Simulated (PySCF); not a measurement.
# 1-(trimethylsilyl)propyne: runs on many settings, part 2 of 3

PySCF 2.14.0. Atoms count from 0.

## 4. Spin-spin couplings: HSE06/6-31++G**

Job settings and geometry (Å):

```
{"job": {"kind": "j", "xc": "HSE06", "basis": "6-31++G**"}, "charge": 0, "multiplicity": 1}
C      3.658745    -0.259105    -0.359734
C      2.223009    -0.157826    -0.216344
C      1.026186    -0.072606    -0.101311
Si    -0.815313     0.058461     0.078514
C     -1.639943    -0.731796    -1.448980
C     -1.340657    -0.865771     1.662116
C     -1.288061     1.901803     0.204738
H      4.059019     0.670663    -0.763577
H      3.908730    -1.075225    -1.037430
H      4.119517    -0.450697     0.609174
H     -1.363970    -1.777500    -1.545834
H     -2.723510    -0.682023    -1.387270
H     -1.339399    -0.228230    -2.362824
H     -1.062032    -1.914386     1.616046
H     -2.415478    -0.817175     1.813802
H     -0.864861    -0.439048     2.540057
H     -0.978539     2.446729    -0.681967
H     -0.811973     2.371359     1.060285
H     -2.361271     2.031623     0.313077
```

Method: HSE06/6-31++G** indirect spin-spin coupling, non-relativistic, gas phase.

What it wrote:

```text
coarse grid: 15584 points
cycle   1  E = -524.9195784398  dE =  3.972e-01  |g| = 6.368e-01  |ddm| = 8.724e+01
cycle   2  E = -524.8764843149  dE =  4.309e-02  |g| = 7.357e-01  |ddm| = 2.639e+00
cycle   3  E = -525.0204819292  dE = -1.440e-01  |g| = 1.990e-01  |ddm| = 1.671e+00
cycle   4  E = -525.0309431605  dE = -1.046e-02  |g| = 3.371e-02  |ddm| = 4.288e-01
cycle   5  E = -525.0312044692  dE = -2.613e-04  |g| = 9.897e-03  |ddm| = 6.025e-02
cycle   6  E = -525.0312323429  dE = -2.787e-05  |g| = 1.574e-03  |ddm| = 2.208e-02
cycle   7  E = -525.0312328082  dE = -4.653e-07  |g| = 3.782e-04  |ddm| = 6.322e-03
final grid: 143640 points
cycle   8  E = -524.9632621354  dE = -3.919e-05  |g| = 7.254e-03  |ddm| = 1.162e-01
cycle   9  E = -524.9632576395  dE =  4.496e-06  |g| = 8.365e-03  |ddm| = 2.460e-02
cycle  10  E = -524.9632762059  dE = -1.857e-05  |g| = 9.561e-04  |ddm| = 1.515e-02
cycle  11  E = -524.9632763562  dE = -1.503e-07  |g| = 2.757e-04  |ddm| = 1.951e-03
cycle  12  E = -524.9632763733  dE = -1.704e-08  |g| = 1.084e-04  |ddm| = 7.408e-04
cycle  13  E = -524.9632763768  dE = -3.488e-09  |g| = 7.881e-06  |ddm| = 2.686e-04
cycle  14  E = -524.9632763768  dE = -1.319e-11  |g| = 3.062e-06  |ddm| = 2.729e-05
converged SCF energy = -524.9632763768

Indirect spin-spin couplings (Hz)
  i      j    bonds     total        FC       PSO       DSO        SD
  0 C    1 C    1     70.560    71.903    -1.526     0.183         -
  0 C    2 C    2      3.763     4.136    -0.239    -0.134         -
  0 C    3 Si   3     -2.087    -1.967    -0.086     0.032    -0.066
  0 C    4 C    4     -0.385    -0.369     0.012    -0.029         -
  0 C    5 C    4     -0.390    -0.374     0.012    -0.029         -
  0 C    6 C    4     -0.387    -0.371     0.012    -0.029         -
  0 C    7 H    1    150.051   148.427     1.049     0.576         -
  0 C    8 H    1    150.068   148.444     1.049     0.576         -
  0 C    9 H    1    150.196   148.574     1.047     0.575         -
  0 C   11 H    5     -0.173    -0.090     0.112    -0.195         -
  0 C   14 H    5     -0.176    -0.093     0.112    -0.195         -
  0 C   18 H    5     -0.174    -0.091     0.112    -0.195         -
  1 C    2 C    1    140.067   136.494     3.439     0.134         -
  1 C    3 Si   2     -9.629    -8.588    -0.608     0.051    -0.484
  1 C    4 C    3      2.035     2.098    -0.026    -0.037         -
  1 C    5 C    3      2.025     2.088    -0.027    -0.037         -
  1 C    6 C    3      2.030     2.093    -0.026    -0.037         -
  1 C    7 H    2    -12.904   -12.715    -0.014    -0.174         -
  1 C    8 H    2    -12.898   -12.710    -0.014    -0.174         -
  1 C    9 H    2    -12.878   -12.688    -0.014    -0.176         -
  1 C   10 H    4     -0.195    -0.163     0.038    -0.070         -
  1 C   11 H    4      1.115     1.218     0.193    -0.296         -
  1 C   12 H    4     -0.198    -0.165     0.039    -0.071         -
  1 C   13 H    4     -0.195    -0.162     0.037    -0.069         -
  1 C   14 H    4      1.105     1.209     0.192    -0.296         -
  1 C   15 H    4     -0.195    -0.163     0.036    -0.069         -
  1 C   16 H    4     -0.197    -0.165     0.038    -0.070         -
  1 C   17 H    4     -0.196    -0.164     0.037    -0.069         -
  1 C   18 H    4      1.109     1.213     0.192    -0.296         -
  2 C    3 Si   1    -77.477   -78.495     1.639    -0.130    -0.490
  2 C    4 C    2      3.817     3.864    -0.059     0.011         -
  2 C    5 C    2      3.799     3.846    -0.058     0.012         -
  2 C    6 C    2      3.804     3.851    -0.058     0.011         -
  2 C    7 H    3      7.045     6.940     0.491    -0.385         -
  2 C    8 H    3      7.043     6.937     0.491    -0.385         -
  2 C    9 H    3      7.048     6.940     0.496    -0.387         -
  2 C   10 H    3      0.153     0.106    -0.039     0.085         -
  2 C   11 H    3      5.799     5.987     0.141    -0.329         -
  2 C   12 H    3      0.139     0.093    -0.038     0.083         -
  2 C   13 H    3      0.153     0.106    -0.038     0.085         -
  2 C   14 H    3      5.780     5.967     0.142    -0.329         -
  2 C   15 H    3      0.151     0.103    -0.039     0.086         -
  2 C   16 H    3      0.151     0.104    -0.039     0.085         -
  2 C   17 H    3      0.145     0.098    -0.038     0.085         -
  2 C   18 H    3      5.784     5.971     0.142    -0.329         -
  3 Si   4 C    1    -57.724   -58.006     1.553    -0.092    -1.178
  3 Si   5 C    1    -57.604   -57.883     1.551    -0.092    -1.180
  3 Si   6 C    1    -57.669   -57.951     1.553    -0.092    -1.179
  3 Si   7 H    4      1.987     1.967    -0.064     0.108    -0.025
  3 Si   8 H    4      1.987     1.967    -0.064     0.108    -0.025
  3 Si   9 H    4      1.982     1.962    -0.064     0.109    -0.025
  3 Si  10 H    2      6.656     6.523     0.211     0.067    -0.144
  3 Si  11 H    2      4.577     4.531     0.139     0.071    -0.164
  3 Si  12 H    2      6.638     6.506     0.210     0.068    -0.145
  3 Si  13 H    2      6.625     6.493     0.209     0.067    -0.145
  3 Si  14 H    2      4.592     4.547     0.139     0.071    -0.165
  3 Si  15 H    2      6.654     6.521     0.210     0.066    -0.144
  3 Si  16 H    2      6.670     6.537     0.211     0.067    -0.145
  3 Si  17 H    2      6.638     6.505     0.210     0.067    -0.144
  3 Si  18 H    2      4.587     4.542     0.139     0.071    -0.165
  4 C    5 C    2      3.880     4.002    -0.105    -0.017         -
  4 C    6 C    2      3.883     4.005    -0.105    -0.017         -
  4 C    8 H    5      1.353     1.379     0.025    -0.051         -
  4 C    9 H    5      0.872     0.940     0.086    -0.154         -
  4 C   10 H    1    135.859   133.737     1.460     0.662         -
  4 C   11 H    1    134.156   131.985     1.510     0.660         -
  4 C   12 H    1    135.888   133.768     1.459     0.661         -
  4 C   13 H    3      0.101     0.109     0.005    -0.014         -
  4 C   14 H    3     -0.158    -0.143     0.010    -0.025         -
  4 C   15 H    3      4.560     4.785     0.162    -0.386         -
  4 C   16 H    3      0.106     0.115     0.005    -0.014         -
  4 C   17 H    3      4.561     4.786     0.162    -0.386         -
  4 C   18 H    3     -0.152    -0.137     0.010    -0.025         -
  5 C    6 C    2      3.867     3.989    -0.105    -0.017         -
  5 C    7 H    5      0.883     0.950     0.086    -0.154         -
  5 C    9 H    5      1.358     1.384     0.025    -0.051         -
  5 C   10 H    3      0.104     0.113     0.005    -0.014         -
  5 C   11 H    3     -0.147    -0.133     0.009    -0.024         -
  5 C   12 H    3      4.569     4.793     0.162    -0.386         -
  5 C   13 H    1    135.952   133.833     1.458     0.661         -
  5 C   14 H    1    134.149   131.978     1.510     0.661         -
  5 C   15 H    1    135.871   133.749     1.460     0.662         -
  5 C   16 H    3      4.564     4.788     0.162    -0.386         -
  5 C   17 H    3      0.104     0.112     0.005    -0.014         -
  5 C   18 H    3     -0.158    -0.143     0.010    -0.025         -
  6 C    7 H    5      1.352     1.378     0.025    -0.051         -
  6 C    8 H    5      0.879     0.946     0.086    -0.154         -
  6 C   10 H    3      4.558     4.783     0.162    -0.386         -
  6 C   11 H    3     -0.159    -0.144     0.010    -0.025         -
  6 C   12 H    3      0.109     0.118     0.005    -0.014         -
  6 C   13 H    3      4.559     4.783     0.162    -0.386         -
  6 C   14 H    3     -0.153    -0.138     0.010    -0.024         -
  6 C   15 H    3      0.100     0.109     0.005    -0.013         -
  6 C   16 H    1    135.842   133.720     1.460     0.662         -
  6 C   17 H    1    135.962   133.843     1.458     0.662         -
  6 C   18 H    1    134.179   132.009     1.510     0.661         -
  7 H    8 H    2    -18.991   -18.409     2.317    -2.900         -
  7 H    9 H    2    -19.001   -18.419     2.318    -2.900         -
  7 H   10 H    6     -0.191    -0.008     0.278    -0.461         -
  7 H   11 H    6     -0.304    -0.017     0.415    -0.702         -
  7 H   13 H    6     -0.274    -0.044     0.363    -0.593         -
  7 H   15 H    6     -0.240    -0.064     0.255    -0.431         -
  7 H   18 H    6      0.234     0.481     0.361    -0.608         -
  8 H    9 H    2    -18.998   -18.416     2.318    -2.900         -
  8 H   11 H    6      0.234     0.480     0.361    -0.608         -
  8 H   14 H    6     -0.303    -0.016     0.416    -0.702         -
  8 H   15 H    6     -0.191    -0.008     0.279    -0.462         -
  8 H   16 H    6     -0.241    -0.065     0.255    -0.431         -
  8 H   17 H    6     -0.273    -0.043     0.362    -0.592         -
  9 H   10 H    6     -0.240    -0.064     0.255    -0.431         -
  9 H   12 H    6     -0.275    -0.045     0.363    -0.593         -
  9 H   14 H    6      0.239     0.486     0.361    -0.609         -
  9 H   16 H    6     -0.192    -0.009     0.279    -0.462         -
  9 H   18 H    6     -0.304    -0.017     0.416    -0.702         -
 10 H   11 H    2    -16.528   -16.336     2.258    -2.450         -
 10 H   12 H    2    -16.851   -16.658     2.239    -2.431         -
 10 H   13 H    4      0.315     0.011    -0.467     0.770         -
 10 H   15 H    4     -0.711    -0.180     0.711    -1.243         -
 10 H   16 H    4     -0.715    -0.184     0.711    -1.242         -
 10 H   17 H    4      1.331     2.104     0.852    -1.625         -
 10 H   18 H    4     -0.709    -0.164     0.723    -1.268         -
 11 H   12 H    2    -16.522   -16.329     2.258    -2.450         -
 11 H   14 H    4      0.328     0.064    -0.421     0.686         -
 11 H   15 H    4     -0.709    -0.165     0.723    -1.267         -
 11 H   17 H    4     -0.715    -0.170     0.722    -1.267         -
 11 H   18 H    4      0.332     0.070    -0.418     0.680         -
 12 H   13 H    4     -0.713    -0.181     0.712    -1.243         -
 12 H   14 H    4     -0.715    -0.171     0.722    -1.266         -
 12 H   15 H    4      1.338     2.111     0.853    -1.626         -
 12 H   16 H    4      0.313     0.010    -0.467     0.770         -
 12 H   17 H    4     -0.711    -0.180     0.712    -1.243         -
 13 H   14 H    2    -16.509   -16.317     2.258    -2.450         -
 13 H   15 H    2    -16.838   -16.645     2.237    -2.430         -
 13 H   16 H    4      1.338     2.111     0.853    -1.626         -
 13 H   17 H    4     -0.712    -0.181     0.711    -1.242         -
 13 H   18 H    4     -0.714    -0.170     0.723    -1.267         -
 14 H   15 H    2    -16.497   -16.305     2.258    -2.450         -
 14 H   16 H    4     -0.711    -0.166     0.723    -1.267         -
 14 H   18 H    4      0.325     0.061    -0.420     0.683         -
 15 H   16 H    4     -0.716    -0.185     0.711    -1.242         -
 15 H   17 H    4      0.310     0.005    -0.470     0.775         -
 16 H   17 H    2    -16.839   -16.646     2.239    -2.431         -
 16 H   18 H    2    -16.501   -16.308     2.259    -2.452         -
 17 H   18 H    2    -16.514   -16.321     2.258    -2.451         -
```

It took 60 s on 1 thread of Intel Xeon 6975P-C, shared host; peak memory 0.99 GiB.

The basis is not made for couplings: without tight functions at the nuclei these values are rough.

This run: J(C0,H7) 150.1 Hz, J(C1,C2) 140.1 Hz, J(C4,H10) 135.3 Hz (means over like pairs).

## 5. TDDFT and polarisability: LDA/cc-pVDZ

Settings changed since step 4:

```diff
@@ -1,2 +1,2 @@
-{"job": {"kind": "j", "xc": "HSE06", "basis": "6-31++G**"}, "charge": 0, "multiplicity": 1}
+{"job": {"kind": "uv", "xc": "LDA", "basis": "cc-pVDZ", "nstates": 1, "ntriplets": 0, "tda": false}, "charge": 0, "multiplicity": 1}
 C      3.658745    -0.259105    -0.359734
```

Level: TDDFT LDA/cc-pVDZ, vertical, gas phase, core orbitals frozen in the response.

What it wrote:

```text
coarse grid: 15584 points
cycle   1  E = -521.7083649263  dE =  3.949e-01  |g| = 8.492e-01  |ddm| = 8.539e+00
cycle   2  E = -521.4494618745  dE =  2.589e-01  |g| = 1.258e+00  |ddm| = 3.842e+00
cycle   3  E = -521.8732705682  dE = -4.238e-01  |g| = 3.596e-01  |ddm| = 2.309e+00
cycle   4  E = -521.9084621780  dE = -3.519e-02  |g| = 5.455e-02  |ddm| = 4.830e-01
cycle   5  E = -521.9090185894  dE = -5.564e-04  |g| = 2.693e-02  |ddm| = 1.194e-01
cycle   6  E = -521.9092336801  dE = -2.151e-04  |g| = 3.194e-03  |ddm| = 5.824e-02
cycle   7  E = -521.9092368531  dE = -3.173e-06  |g| = 7.749e-04  |ddm| = 7.055e-03
final grid: 143640 points
cycle   8  E = -521.9229069400  dE = -1.900e-05  |g| = 5.041e-03  |ddm| = 5.078e-02
cycle   9  E = -521.9228991245  dE =  7.816e-06  |g| = 7.390e-03  |ddm| = 2.170e-02
cycle  10  E = -521.9229134445  dE = -1.432e-05  |g| = 5.628e-04  |ddm| = 1.331e-02
cycle  11  E = -521.9229135370  dE = -9.250e-08  |g| = 2.039e-04  |ddm| = 1.510e-03
cycle  12  E = -521.9229135420  dE = -5.039e-09  |g| = 1.633e-04  |ddm| = 4.455e-04
cycle  13  E = -521.9229135489  dE = -6.856e-09  |g| = 1.634e-05  |ddm| = 2.077e-04
cycle  14  E = -521.9229135490  dE = -8.095e-11  |g| = 2.996e-06  |ddm| = 3.981e-05
converged SCF energy = -521.9229135490

Static polarisability (au): isotropic 92.338, principal 77.386 77.404 122.225

Singlet excitations
state   eV       nm        f      main configurations
  1   5.9995    206.7   0.00000   H->L 0.41, H-1->L+1 0.40, H->L+1 0.09
```

Wall time 16 s (1 thread of Intel Xeon 6975P-C, shared host); peak memory 0.52 GiB.

Frontier orbitals and where they lie:

```csv
orbital,eV,atoms
HOMO−3,-7.27,"C4 29 %, C6 24 %, Si3 19 %"
HOMO−2,-7.27,"C5 34 %, Si3 19 %, C6 13 %"
HOMO−1,-6.06,"C2 38 %, C1 36 %, C4 8 %"
HOMO,-6.06,"C2 38 %, C1 36 %, C5 6 %"
LUMO,-0.07,"C1 31 %, C2 27 %, Si3 19 %"
LUMO+1,-0.06,"C1 31 %, C2 27 %, Si3 19 %"
LUMO+2,0.93,"H14 8 %, H11 8 %, H18 8 %"
```

Further results of this job:

```csv
property,computed
dipole moment (D),0.62
polarisability (Å³),13.68
HOMO–LUMO gap (eV),6.00
−ε(HOMO) (eV),6.06
```

[end of part 2 of 3]
